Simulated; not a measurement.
# Nb2GaP3: what a guessed cell relaxes into, part 2 of 4

Aim: relax a trial structure of Nb2GaP3 and see where it ends.

DFT PBE, scalar-relativistic, plane waves, PAW. Earlier steps stand in the parts before.

## 3. Coarse relaxation

input.yaml

```yaml
crystal:
  lattice:
    - [5.80646724, 0.0, 0.0]
    - [-2.90323362, 5.02854814, 0.0]
    - [0.0, 0.0, 3.4622545]
  atoms:
    - { symbol: Nb, position: [0.33333333, 0.66666667, 0.0] }
    - { symbol: Nb, position: [0.66666667, 0.33333333, 0.0] }
    - { symbol: Ga, position: [0.0, 0.0, 0.0] }
    - { symbol: P, position: [0.5, 0.0, 0.5] }
    - { symbol: P, position: [0.5, 0.5, 0.5] }
    - { symbol: P, position: [0.0, 0.5, 0.5] }
basis:
  ecutwfc: 420
kpoints:
  mp_grid: { grid: [3, 3, 6] }
hamiltonian:
  xc: pbe
scf:
  occupations: { method: gaussian, width: 0.1 }
  lower_state_search: "off"
output:
  forces: true
  stress: true
  eigenvalues: true
relax:
  adjacent_minimum: "off"
  f_tol: 0.04
  max_steps: 70
  cell: { stress_tol: 0.4 }
```

Run with:

```bash
$ dft run input.yaml --threads 1 --pin off --max-ram 2560MiB --backend cpu --events-out ev --progress --plain --runs-dir out
```

Log:

```text
Warning: RAYON_NUM_THREADS=1 ignored (pool sized by the plan → 1); use --threads N
Engine: dft, aarch64-unknown-linux-gnu
Pseudopotentials: kind: paw
Pseudopotential: Nb, paw, valence charge 13, recommended cutoff 420 eV (normal), Nb.paw
Pseudopotential: Ga, paw, valence charge 13, recommended cutoff 420 eV (normal), Ga.paw
Pseudopotential: P, paw, valence charge 5, recommended cutoff 420 eV (normal), P.paw
Functional definition: PBE
  parameter kappa = 0.804
  parameter beta = 0.06672455060314922
  exchange = pbe_x(kappa = kappa, mu = beta*pi^2/3)
  correlation = pbe_c(beta = beta)
Crystal: 6 atoms, lattice volume = 101.091 Å³
Basis set: ecut = 420 eV, 1955 PW (Γ), exchange–correlation on 80×80×48 points (8 copies of the dense FFT grid, shifted against one another)
Bands: 33, of which v1, the nominal top of the filled ones, is band 27 counted from 1 (26 counted from 0)
Symmetry: 24 space group operations
Space group: P6/mmm (ITA 191), of the structure as read, at distance tolerance 4.7e-5 Å
k-points: 12 of 54
Non-local potential: Nb, projectors of the file, l = 0: 3, l = 1: 2, l = 2: 2, l = 3: 1
Non-local potential: Ga, projectors of the file, l = 0: 2, l = 1: 2, l = 2: 3, l = 3: 1
Non-local potential: P, projectors of the file, l = 0: 2, l = 1: 2, l = 2: 2
PAW form: soft (Blöchl's): semilocal exchange-correlation on the pseudo side does not see the compensation charge
PAW one-centre angular grid: Nb, 590 points (default); XC on 64 Gauss nodes
PAW one-centre angular grid: Ga, 590 points (default); XC on 64 Gauss nodes
PAW one-centre angular grid: P, 110 points (default); XC on 64 Gauss nodes
Initial density: superposition of atomic densities (neutral atoms: chi_scale 0, normalization atom), corrected by the library's trained network
Initial wavefunctions: pseudopotential atomic-orbital guess
Functional: x = pbe(κ = 0.804, μ = 0.2195149727645171), c = pbe(β = 0.06672455060314922)
SCF iter   1: F=—  HF=-15154.854395 eV  |F-HF|=—  |Δ(HF+E_count)|=         —  Δρ=7.15e-3  dr2=9.33e-2  ethr=1.77e-3  ⟨swp⟩=6.5  Hψ=1824  notcnv=0
preconditioner: auto → Kerker (q_TF=auto, 2.458 Å⁻¹)  [metal: Δε(μ)=0.067 eV  Ē_g=9.217 eV  σ=0.100 eV  W_gap=0.34  n_scr=26 (ndim 8)  ℏωp=22.8 eV  f_vac=0.000  D(μ)=5.55/eV (n_scr^D=56)]
SCF iter   2: F=—  HF=-15154.841043 eV  |F-HF|=—  |Δ(HF+E_count)|=   1.34e-2  Δρ=4.12e-3  dr2=3.24e-2  ethr=1.73e-4  ⟨swp⟩=1.0  Hψ=492  notcnv=0
SCF iter   3: F=—  HF=-15154.834717 eV  |F-HF|=—  |Δ(HF+E_count)|=   6.33e-3  Δρ=1.13e-3  dr2=1.91e-3  ethr=5.99e-5  ⟨swp⟩=2.2  Hψ=560  notcnv=0
SCF iter   4: F=—  HF=-15154.834009 eV  |F-HF|=—  |Δ(HF+E_count)|=   7.08e-4  Δρ=4.23e-4  dr2=2.43e-4  ethr=3.54e-6  ⟨swp⟩=2.0  Hψ=600  notcnv=0
SCF iter   5: F=—  HF=-15154.833912 eV  |F-HF|=—  |Δ(HF+E_count)|=   9.73e-5  Δρ=1.36e-4  dr2=2.84e-5  ethr=4.49e-7  ⟨swp⟩=2.0  Hψ=590  notcnv=0
SCF iter   6: F=—  HF=-15154.833932 eV  |F-HF|=—  |Δ(HF+E_count)|=   2.06e-5  Δρ=2.85e-5  dr2=7.25e-7  ethr=5.26e-8  ⟨swp⟩=2.0  Hψ=616  notcnv=0
SCF iter   7: F=-15154.833932 eV  HF=-15154.833932 eV  |F-HF|=3.45e-9  |Δ(HF+E_count)|=   1.84e-7  Δρ=5.57e-6  dr2=4.26e-8  ethr=1.85e-10  ⟨swp⟩=8.9  Hψ=1711  notcnv=0
SCF 1 converged in 7 iterations: F = -15154.833932 eV  dr2 = 4.26e-8
relax step   1: F+E_penalty+E_count = -15154.83393239 eV  Δ(F+E_penalty+E_count) = +0.000e0 eV  max|allowed force component| = 1.311e-17 eV/Å  Δτ_max = 0.0000 Å  P = +15.555 GPa  Ω = 101.091 Å³  (7 SCF iters, dr2 threshold 1.00e-7 eV, accepted)
Crystal: 6 atoms, lattice volume = 113.219 Å³
Basis set: ecut = 420 eV, 2213 PW (Γ), exchange–correlation on 80×80×48 points (8 copies of the dense FFT grid, shifted against one another)
Initial density: handed on by an earlier stage of this run
Initial wavefunctions: those handed on with the density
iter 1 solved again at ethr=3.54e-4 eV; its pass at ethr=3.10e-3 eV (dr2=1.91e-1 eV) is discarded
SCF iter   1: F=—  HF=-15155.426009 eV  |F-HF|=—  |Δ(HF+E_count)|=         —  Δρ=7.27e-3  dr2=1.90e-1  ethr=3.54e-4  ⟨swp⟩=1.2  Hψ=2075  notcnv=0
preconditioner: auto → Kerker (q_TF=auto, 2.412 Å⁻¹)  [metal: Δε(μ)=0.075 eV  Ē_g=8.968 eV  σ=0.100 eV  W_gap=0.36  n_scr=32 (ndim 8)  ℏωp=21.5 eV  f_vac=0.000  D(μ)=5.57/eV (n_scr^D=56)]
SCF iter   2: F=—  HF=-15155.400095 eV  |F-HF|=—  |Δ(HF+E_count)|=   2.59e-2  Δρ=4.46e-3  dr2=7.09e-2  ethr=3.52e-4  ⟨swp⟩=1.6  Hψ=417  notcnv=0
SCF iter   3: F=—  HF=-15155.391677 eV  |F-HF|=—  |Δ(HF+E_count)|=   8.42e-3  Δρ=2.91e-3  dr2=1.15e-2  ethr=1.31e-4  ⟨swp⟩=2.0  Hψ=638  notcnv=0
SCF iter   4: F=—  HF=-15155.382473 eV  |F-HF|=—  |Δ(HF+E_count)|=   9.20e-3  Δρ=8.80e-4  dr2=1.28e-3  ethr=2.13e-5  ⟨swp⟩=2.0  Hψ=659  notcnv=0
SCF iter   5: F=—  HF=-15155.382157 eV  |F-HF|=—  |Δ(HF+E_count)|=   3.16e-4  Δρ=3.52e-4  dr2=1.48e-4  ethr=2.38e-6  ⟨swp⟩=2.0  Hψ=625  notcnv=0
SCF iter   6: F=—  HF=-15155.382110 eV  |F-HF|=—  |Δ(HF+E_count)|=   4.75e-5  Δρ=8.52e-5  dr2=1.49e-5  ethr=2.74e-7  ⟨swp⟩=2.0  Hψ=598  notcnv=0
SCF iter   7: F=—  HF=-15155.382111 eV  |F-HF|=—  |Δ(HF+E_count)|=   1.53e-6  Δρ=3.10e-5  dr2=9.23e-7  ethr=2.75e-8  ⟨swp⟩=2.0  Hψ=512  notcnv=0
SCF iter   8: F=-15155.382110 eV  HF=-15155.382110 eV  |F-HF|=3.03e-8  |Δ(HF+E_count)|=   6.80e-7  Δρ=5.41e-6  dr2=4.11e-8  ethr=1.11e-9  ⟨swp⟩=8.3  Hψ=1849  notcnv=0
SCF 2 converged in 8 iterations: F = -15155.382110 eV  dr2 = 4.11e-8
relax step   2: F+E_penalty+E_count = -15155.38211040 eV  Δ(F+E_penalty+E_count) = -5.482e-1 eV  max|allowed force component| = 1.002e-17 eV/Å  Δτ_max = 0.0000 Å  P = +0.467 GPa  Ω = 113.219 Å³  energy of the carried Pulay correction = -2.297e-3 eV  (8 SCF iters, dr2 threshold 6.00e-7 eV, accepted)
Crystal: 6 atoms, lattice volume = 116.070 Å³
Basis set: ecut = 420 eV, 2261 PW (Γ), exchange–correlation on 80×80×48 points (8 copies of the dense FFT grid, shifted against one another)
iter 1 solved again at ethr=2.74e-5 eV; its pass at ethr=3.10e-3 eV (dr2=1.48e-2 eV) is discarded
SCF iter   1: F=—  HF=-15155.486106 eV  |F-HF|=—  |Δ(HF+E_count)|=         —  Δρ=3.96e-3  dr2=1.44e-2  ethr=2.74e-5  ⟨swp⟩=1.8  Hψ=2397  notcnv=0
preconditioner: auto → Kerker (q_TF=auto, 2.402 Å⁻¹)  [metal: Δε(μ)=0.101 eV  Ē_g=8.765 eV  σ=0.100 eV  W_gap=0.49  n_scr=32 (ndim 8)  ℏωp=21.2 eV  f_vac=0.000  D(μ)=3.99/eV (n_scr^D=32)]
SCF iter   2: F=—  HF=-15155.484640 eV  |F-HF|=—  |Δ(HF+E_count)|=   1.47e-3  Δρ=2.42e-3  dr2=6.03e-3  ethr=2.67e-5  ⟨swp⟩=1.0  Hψ=396  notcnv=0
preconditioner: auto → Resta (q_TF=auto, 2.402 Å⁻¹)  ε∞=6.9  [insulator: Δε(μ)=0.103 eV  Ē_g=8.758 eV  σ=0.100 eV  W_gap=0.50  n_scr=32 (ndim 8)  ℏωp=21.2 eV  f_vac=0.000  D(μ)=3.98/eV (n_scr^D=32)  ε∞_Penn≈6.9]
SCF iter   3: F=—  HF=-15155.483708 eV  |F-HF|=—  |Δ(HF+E_count)|=   9.32e-4  Δρ=3.53e-4  dr2=2.13e-4  ethr=1.12e-5  ⟨swp⟩=2.8  Hψ=625  notcnv=0
SCF iter   4: F=—  HF=-15155.483674 eV  |F-HF|=—  |Δ(HF+E_count)|=   3.46e-5  Δρ=2.04e-4  dr2=6.08e-5  ethr=3.95e-7  ⟨swp⟩=2.0  Hψ=621  notcnv=0
SCF iter   5: F=—  HF=-15155.483661 eV  |F-HF|=—  |Δ(HF+E_count)|=   1.28e-5  Δρ=8.57e-5  dr2=1.29e-5  ethr=1.13e-7  ⟨swp⟩=2.0  Hψ=564  notcnv=0
SCF iter   6: F=—  HF=-15155.483659 eV  |F-HF|=—  |Δ(HF+E_count)|=   2.11e-6  Δρ=1.87e-5  dr2=6.73e-7  ethr=2.40e-8  ⟨swp⟩=2.0  Hψ=618  notcnv=0
SCF iter   7: F=-15155.483659 eV  HF=-15155.483659 eV  |F-HF|=4.61e-9  |Δ(HF+E_count)|=   1.42e-7  Δρ=2.81e-6  dr2=1.42e-8  ethr=1.11e-9  ⟨swp⟩=7.0  Hψ=1769  notcnv=0
SCF 3 converged in 7 iterations: F = -15155.483659 eV  dr2 = 1.42e-8
relax step   3: F+E_penalty+E_count = -15155.48365852 eV  Δ(F+E_penalty+E_count) = -1.015e-1 eV  max|allowed force component| = 1.025e-16 eV/Å  Δτ_max = 0.0000 Å  P = -0.488 GPa  Ω = 116.070 Å³  energy of the carried Pulay correction = -2.703e-3 eV  (7 SCF iters, dr2 threshold 6.00e-7 eV, accepted)
Crystal: 6 atoms, lattice volume = 118.757 Å³
Basis set: ecut = 420 eV, 2315 PW (Γ), exchange–correlation on 80×80×48 points (8 copies of the dense FFT grid, shifted against one another)
iter 1 solved again at ethr=4.91e-5 eV; its pass at ethr=3.10e-3 eV (dr2=2.65e-2 eV) is discarded
SCF iter   1: F=—  HF=-15155.601869 eV  |F-HF|=—  |Δ(HF+E_count)|=         —  Δρ=4.74e-3  dr2=2.66e-2  ethr=4.91e-5  ⟨swp⟩=1.7  Hψ=2416  notcnv=0
preconditioner: auto → Resta (q_TF=auto, 2.392 Å⁻¹)  ε∞=6.7  [insulator: Δε(μ)=0.176 eV  Ē_g=8.763 eV  σ=0.100 eV  W_gap=0.76  n_scr=32 (ndim 8)  ℏωp=21.0 eV  f_vac=0.000  D(μ)=2.66/eV (n_scr^D=14)  ε∞_Penn≈6.7]
SCF iter   2: F=—  HF=-15155.598629 eV  |F-HF|=—  |Δ(HF+E_count)|=   3.24e-3  Δρ=2.69e-3  dr2=7.90e-3  ethr=4.91e-5  ⟨swp⟩=1.4  Hψ=403  notcnv=0
SCF iter   3: F=—  HF=-15155.597615 eV  |F-HF|=—  |Δ(HF+E_count)|=   1.01e-3  Δρ=4.92e-4  dr2=1.97e-4  ethr=1.46e-5  ⟨swp⟩=2.0  Hψ=623  notcnv=0
SCF iter   4: F=—  HF=-15155.597428 eV  |F-HF|=—  |Δ(HF+E_count)|=   1.87e-4  Δρ=1.71e-4  dr2=4.14e-5  ethr=3.64e-7  ⟨swp⟩=3.0  Hψ=779  notcnv=0
SCF iter   5: F=—  HF=-15155.597430 eV  |F-HF|=—  |Δ(HF+E_count)|=   2.09e-6  Δρ=6.48e-5  dr2=6.76e-6  ethr=7.66e-8  ⟨swp⟩=2.0  Hψ=515  notcnv=0
SCF iter   6: F=-15155.597431 eV  HF=-15155.597431 eV  |F-HF|=5.06e-8  |Δ(HF+E_count)|=   4.97e-7  Δρ=1.12e-5  dr2=1.63e-7  ethr=1.11e-9  ⟨swp⟩=5.9  Hψ=2288  notcnv=0
SCF 4 converged in 6 iterations: F = -15155.597431 eV  dr2 = 1.63e-7
relax step   4: F+E_penalty+E_count = -15155.59743084 eV  Δ(F+E_penalty+E_count) = -1.138e-1 eV  max|allowed force component| = 1.542e-17 eV/Å  Δτ_max = 0.0000 Å  P = -0.627 GPa  Ω = 118.757 Å³  energy of the carried Pulay correction = -3.029e-3 eV  (6 SCF iters, dr2 threshold 6.00e-7 eV, accepted)
Crystal: 6 atoms, lattice volume = 119.372 Å³
Basis set: ecut = 420 eV, 2339 PW (Γ), exchange–correlation on 80×80×48 points (8 copies of the dense FFT grid, shifted against one another)
iter 1 solved again at ethr=6.07e-5 eV; its pass at ethr=3.10e-3 eV (dr2=3.28e-2 eV) is discarded
SCF iter   1: F=—  HF=-15155.606768 eV  |F-HF|=—  |Δ(HF+E_count)|=         —  Δρ=3.11e-3  dr2=3.31e-2  ethr=6.07e-5  ⟨swp⟩=1.8  Hψ=2350  notcnv=0
preconditioner: auto → Kerker (q_TF=auto, 2.390 Å⁻¹)  [metal: Δε(μ)=0.066 eV  Ē_g=8.786 eV  σ=0.100 eV  W_gap=0.33  n_scr=32 (ndim 8)  ℏωp=21.0 eV  f_vac=0.000  D(μ)=4.49/eV (n_scr^D=32)]
SCF iter   2: F=—  HF=-15155.603095 eV  |F-HF|=—  |Δ(HF+E_count)|=   3.67e-3  Δρ=1.82e-3  dr2=1.25e-2  ethr=6.07e-5  ⟨swp⟩=1.2  Hψ=399  notcnv=0
SCF iter   3: F=—  HF=-15155.601007 eV  |F-HF|=—  |Δ(HF+E_count)|=   2.09e-3  Δρ=4.50e-4  dr2=3.15e-4  ethr=2.32e-5  ⟨swp⟩=2.2  Hψ=606  notcnv=0
SCF iter   4: F=—  HF=-15155.600888 eV  |F-HF|=—  |Δ(HF+E_count)|=   1.19e-4  Δρ=2.21e-4  dr2=6.58e-5  ethr=5.83e-7  ⟨swp⟩=3.0  Hψ=735  notcnv=0
SCF iter   5: F=—  HF=-15155.600849 eV  |F-HF|=—  |Δ(HF+E_count)|=   3.89e-5  Δρ=1.04e-4  dr2=2.34e-5  ethr=1.22e-7  ⟨swp⟩=2.1  Hψ=478  notcnv=0
SCF iter   6: F=—  HF=-15155.600839 eV  |F-HF|=—  |Δ(HF+E_count)|=   1.04e-5  Δρ=2.36e-5  dr2=1.11e-6  ethr=4.34e-8  ⟨swp⟩=2.0  Hψ=635  notcnv=0
SCF iter   7: F=-15155.600838 eV  HF=-15155.600838 eV  |F-HF|=3.00e-8  |Δ(HF+E_count)|=   5.74e-7  Δρ=5.60e-6  dr2=5.24e-8  ethr=1.11e-9  ⟨swp⟩=7.4  Hψ=1912  notcnv=0
the search or the solves at the SCF's close seem to have found levels that the self-consistency loop had missed (the run counts 1). By its estimate they hold under 1e-12 electrons; where the run keeps them, the occupations were computed again with them
SCF 5 converged in 7 iterations: F = -15155.600838 eV  dr2 = 5.24e-8
relax step   5: F+E_penalty+E_count = -15155.60083832 eV  Δ(F+E_penalty+E_count) = -3.407e-3 eV  max|allowed force component| = 1.226e-16 eV/Å  Δτ_max = 0.0000 Å  P = +0.105 GPa  Ω = 119.372 Å³  energy of the carried Pulay correction = -3.060e-3 eV  (7 SCF iters, dr2 threshold 6.00e-7 eV, accepted)
Crystal: 6 atoms, lattice volume = 118.907 Å³
Basis set: ecut = 420 eV, 2327 PW (Γ), exchange–correlation on 80×80×48 points (8 copies of the dense FFT grid, shifted against one another)
iter 1 solved again at ethr=1.07e-5 eV; its pass at ethr=3.10e-3 eV (dr2=5.80e-3 eV) is discarded
SCF iter   1: F=—  HF=-15155.607195 eV  |F-HF|=—  |Δ(HF+E_count)|=         —  Δρ=1.31e-3  dr2=5.58e-3  ethr=1.07e-5  ⟨swp⟩=2.2  Hψ=2319  notcnv=0
preconditioner: auto → Resta (q_TF=auto, 2.392 Å⁻¹)  ε∞=6.6  [insulator: Δε(μ)=0.149 eV  Ē_g=8.833 eV  σ=0.100 eV  W_gap=0.69  n_scr=32 (ndim 8)  ℏωp=21.0 eV  f_vac=0.000  D(μ)=3.16/eV (n_scr^D=14)  ε∞_Penn≈6.6]
SCF iter   2: F=—  HF=-15155.606392 eV  |F-HF|=—  |Δ(HF+E_count)|=   8.03e-4  Δρ=6.92e-4  dr2=1.43e-3  ethr=1.03e-5  ⟨swp⟩=1.5  Hψ=405  notcnv=0
SCF iter   3: F=—  HF=-15155.606159 eV  |F-HF|=—  |Δ(HF+E_count)|=   2.33e-4  Δρ=1.15e-4  dr2=1.15e-5  ethr=2.65e-6  ⟨swp⟩=2.0  Hψ=541  notcnv=0
SCF iter   4: F=—  HF=-15155.606140 eV  |F-HF|=—  |Δ(HF+E_count)|=   1.88e-5  Δρ=6.12e-5  dr2=3.11e-6  ethr=2.13e-8  ⟨swp⟩=3.0  Hψ=748  notcnv=0
SCF iter   5: F=—  HF=-15155.606136 eV  |F-HF|=—  |Δ(HF+E_count)|=   4.01e-6  Δρ=2.17e-5  dr2=8.13e-7  ethr=5.77e-9  ⟨swp⟩=3.0  Hψ=716  notcnv=0
SCF iter   6: F=-15155.606136 eV  HF=-15155.606136 eV  |F-HF|=1.43e-7  |Δ(HF+E_count)|=   3.11e-8  Δρ=8.19e-6  dr2=1.56e-7  ethr=1.11e-9  ⟨swp⟩=6.9  Hψ=1875  notcnv=0
SCF 6 converged in 6 iterations: F = -15155.606136 eV  dr2 = 1.56e-7
relax step   6: F+E_penalty+E_count = -15155.60613572 eV  Δ(F+E_penalty+E_count) = -5.297e-3 eV  max|allowed force component| = 3.238e-17 eV/Å  Δτ_max = 0.0000 Å  P = -0.057 GPa  Ω = 118.907 Å³  energy of the carried Pulay correction = -3.013e-3 eV  (6 SCF iters, dr2 threshold 6.00e-7 eV, accepted)
Basis set: ecut = 420 eV, 2327 PW (Γ), exchange–correlation on 90×90×48 points (8 copies of the dense FFT grid, shifted against one another)
Initial wavefunctions: pseudopotential atomic-orbital guess (no wavefunctions were taken with the density)
iter 1 solved again at ethr=4.00e-7 eV; its pass at ethr=3.10e-3 eV (dr2=2.16e-4 eV) is discarded
SCF iter   1: F=—  HF=-15155.611321 eV  |F-HF|=—  |Δ(HF+E_count)|=         —  Δρ=1.04e-3  dr2=4.42e-5  ethr=4.00e-7  ⟨swp⟩=3.8  Hψ=2849  notcnv=0
preconditioner: auto → Resta (q_TF=auto, 2.392 Å⁻¹)  ε∞=6.7  [insulator: Δε(μ)=0.134 eV  Ē_g=8.817 eV  σ=0.100 eV  W_gap=0.64  n_scr=32 (ndim 8)  ℏωp=21.0 eV  f_vac=0.000  D(μ)=3.28/eV (n_scr^D=26)  ε∞_Penn≈6.7]
SCF iter   2: F=—  HF=-15155.617794 eV  |F-HF|=—  |Δ(HF+E_count)|=   6.47e-3  Δρ=5.33e-4  dr2=1.26e-5  ethr=8.18e-8  ⟨swp⟩=2.0  Hψ=627  notcnv=0
SCF iter   3: F=—  HF=-15155.619889 eV  |F-HF|=—  |Δ(HF+E_count)|=   2.10e-3  Δρ=1.35e-4  dr2=1.07e-6  ethr=2.34e-8  ⟨swp⟩=2.0  Hψ=624  notcnv=0
SCF iter   4: F=—  HF=-15155.620030 eV  |F-HF|=—  |Δ(HF+E_count)|=   1.41e-4  Δρ=1.02e-5  dr2=7.05e-8  ethr=1.98e-9  ⟨swp⟩=2.0  Hψ=626  notcnv=0
SCF iter   5: F=—  HF=-15155.620030 eV  |F-HF|=—  |Δ(HF+E_count)|=   1.56e-7  Δρ=3.28e-6  dr2=1.27e-8  ethr=1.31e-10  ⟨swp⟩=2.0  Hψ=625  notcnv=0
SCF iter   6: F=-15155.620030 eV  HF=-15155.620030 eV  |F-HF|=1.12e-9  |Δ(HF+E_count)|=   9.80e-9  Δρ=8.43e-7  dr2=1.23e-9  ethr=7.11e-12  ⟨swp⟩=6.6  Hψ=1725  notcnv=0
SCF 7 converged in 6 iterations: F = -15155.620030 eV  dr2 = 1.23e-9
relax step   7: F+E_penalty+E_count = -15155.62002976 eV  Δ(F+E_penalty+E_count) = -1.389e-2 eV  max|allowed force component| = 2.467e-17 eV/Å  Δτ_max = 0.0000 Å  P = +0.134 GPa  Ω = 118.907 Å³  stress off target by 2.04e-1 GPa  SCF on the basis re-selected at this cell (its energy is not comparable with the rows above)  (6 SCF iters)
basis re-selected at this cell: Δ(F+E_penalty+E_count) = -1.389e-2 eV, ΔP = +0.191 GPa vs the last step (what re-selecting the basis moved, of the pressure what is left beyond the Pulay correction that the steps carried, after the strain that the cell walked since its last selection, with what the two solves' SCF thresholds leave and, on support functions, any second-order correction that the steps lacked; it is no measure of the basis error at this ecutwfc). The dense FFT grid was sized anew with the basis: this SCF ran on 45×45×24 points, the steps before it on 40×40×24, so part of this shift can come from that change (see relax.cell in the input reference). This SCF's stress stands 2.04e-1 GPa from its target on what of the cell is left free (relax.cell.stress_tol is 4.00e-1 GPa) and its largest allowed force component is 2.47e-17 eV/Å (relax.f_tol is 4.00e-2 eV/Å): within both
SCF converged after 6 iterations
Free energy (F): -15155.620030 eV
Harris-Foulkes:  -15155.620030 eV  (|F-HF|=1.12e-9)
Internal energy: -15155.603652 eV  (E = F + TS)
E sigma→0 (E₀):  -15155.611841 eV
Entropy (-TS):   -0.016378 eV (-2.730 meV/atom)
Fermi energy:    10.633529 eV
--- Per-component energies (eV) ---
  E_band       = -317.347089
  E_kinetic    = 1114.778458
  E_local      = -4263.370749  (includes V_loc(G=0)·N_el)
  E_nonlocal   = 762.068330
  E_hartree    = 1687.092387
  E_xc         = -604.805636
  E_vxc        = -665.930320  (∫ρ·V_xc dr)
  E_paw        = -9838.114651  (= ΣΔE_a)
  E_vpaw       = -639.078162  (= ΣTr[D̂ρ^β])
  E_aug_tail   = -0.000075  (compensation charges beyond the density's cutoff)
  E_ewald      = -4013.251717
  E_smearing   = -0.016378  (= −TS)
  E_closure    = -0.000000  (closes the sum)
  Σ components = -15155.620030   (vs F -15155.620030, Δ=0.00e0)
--- Forces (eV/Å), atoms counted from 1 ---
  atom   1  Nb     0.00000000     0.00000000     0.00000000
  atom   2  Nb    -0.00000000    -0.00000000    -0.00000000
  atom   3  Ga     0.00000000     0.00000000     0.00000000
  atom   4  P     -0.00000000     0.00000000     0.00000000
  atom   5  P      0.00000000    -0.00000000     0.00000000
  atom   6  P      0.00000000     0.00000000     0.00000000
  max |Σ_I F_I| component: 1.85e-17 eV/Å
--- Stress (GPa, compression-positive) ---
        0.203895      -0.000000       0.000000
       -0.000000       0.203895      -0.000000
        0.000000      -0.000000      -0.005087
  P = ⅓ Tr σ = 0.1342 GPa (1.342 kbar)
--- Band table (eV; the first three rows and the last of 12) ---
  k-point 0: bands = ["-44.8965", "-44.8892", "-21.0508", "-21.0508", "-21.0019", "-20.9873", "-20.9714", "-20.9714", "-4.3470", "-4.3122", "-4.3122", "-4.2818", "-4.2818", "-2.0376", "0.3885", "0.3885", "3.4486", "4.7947", "5.7097", "5.7097", "7.6647", "7.6647", "7.9231", "9.4005", "9.4005", "10.2421", "10.2421", "10.2729", "10.3271", "10.3271", "10.7826", "11.5551", "13.7997"]
  k-point 1: bands = ["-44.8917", "-44.8846", "-21.0777", "-21.0577", "-21.0395", "-21.0395", "-20.9632", "-20.9632", "-4.3248", "-4.3108", "-4.3108", "-4.2904", "-4.2904", "-1.6530", "0.3918", "0.3918", "4.0260", "5.0430", "5.7962", "5.7962", "7.0486", "7.0486", "7.5983", "8.2831", "8.2831", "9.9450", "10.9769", "10.9769", "10.9894", "11.7336", "11.7336", "11.7366", "13.9899"]
  k-point 2: bands = ["-44.8819", "-44.8752", "-21.2259", "-21.1958", "-21.0170", "-21.0170", "-20.9468", "-20.9468", "-4.3081", "-4.3081", "-4.3075", "-4.3075", "-4.2805", "-0.6978", "0.3832", "0.3832", "4.8892", "5.4294", "5.6462", "5.6462", "6.3324", "6.3324", "6.9775", "8.1917", "8.1917", "10.9929", "11.4821", "11.5098", "11.5098", "12.0275", "12.0672", "12.0672", "12.1439"]
  k-point 11: bands = ["-44.8737", "-44.8737", "-21.2811", "-21.2811", "-21.0110", "-20.9722", "-20.9722", "-20.9332", "-4.3168", "-4.3168", "-4.3069", "-4.3069", "-4.2580", "0.1775", "0.1775", "0.2734", "5.2047", "5.2047", "5.9050", "6.0571", "6.0571", "6.2553", "6.3581", "7.5896", "10.0744", "10.0744", "10.1167", "10.1167", "11.2879", "11.3552", "11.9106", "12.7246", "12.7246"]
--- Relaxed structure (6 steps of the walk, 6 accepted, 1 SCFs on fresh bases) ---
  F+E_penalty+E_count = -15155.62002976 eV   max|allowed force component| = 2.467e-17 eV/Å   (the final SCF, on the basis selected at the relaxed cell)
  cell:  # Å, volume = 118.9068 Å³
    - [6.417664249770119, -1.1282685008640702e-32, -7.319014167312711e-18]
    - [-3.2088321248850593, 5.557860273260123, 3.6595070836563564e-18]
    - [-4.364149263067318e-18, 5.009906932381314e-34, 3.333665234701387]
  atoms:
    - { symbol: Nb, position: [0.3333333333333333, 0.6666666666666666, 9.147250230683982e-35] }
    - { symbol: Nb, position: [0.6666666666666665, 0.3333333333333333, -3.851859888774472e-34] }
    - { symbol: Ga, position: [-8.891827210806737e-34, -5.59537902569295e-35, 1.545179709081367e-36] }
    - { symbol: P, position: [0.49999999999999994, 2.0017692878013827e-34, 0.5] }
    - { symbol: P, position: [0.5, 0.5, 0.5] }
    - { symbol: P, position: [2.809558633395401e-17, 0.5, 0.5] }
```

Wall time 23 s (1 thread of Arm Neoverse V1, shared host); peak memory 0.38 GiB.

Relaxation path:

| step | E - E(step 1) (eV/cell) | largest force component (eV/Å) | pressure (GPa) | volume (Å³) |
| --- | --- | --- | --- | --- |
| 1 | 0.0000 | 0.0000 | 15.56 | 101.09 |
| 2 | -0.5482 | 0.0000 | 0.47 | 113.22 |
| 3 | -0.6497 | 0.0000 | -0.49 | 116.07 |
| 4 | -0.7635 | 0.0000 | -0.63 | 118.76 |
| 5 | -0.7669 | 0.0000 | 0.10 | 119.37 |
| 6 | -0.7722 | 0.0000 | -0.06 | 118.91 |
| 7 | -0.7861 | 0.0000 | 0.13 | 118.91 |

Step 1 is the start. Step 7 repeats the geometry before it on a plane-wave basis chosen anew for that cell, so its energy need not be comparable with the rows above.

|  | before | after | change |
| --- | --- | --- | --- |
| a (Å) | 5.806 | 6.418 | +10.5 % |
| b (Å) | 5.806 | 6.418 | +10.5 % |
| c (Å) | 3.462 | 3.334 | -3.7 % |
| volume (Å³/atom) | 16.85 | 19.82 | +17.6 % |
| shortest distance (Å) | 2.410 | 2.492 | +3.4 % |
| space group (0.01 Å) | P6/mmm | P6/mmm | same |

The run keeps the 24 symmetry operations of the start, so it could not have lowered the symmetry.

(Continued in part 3 of 4.)
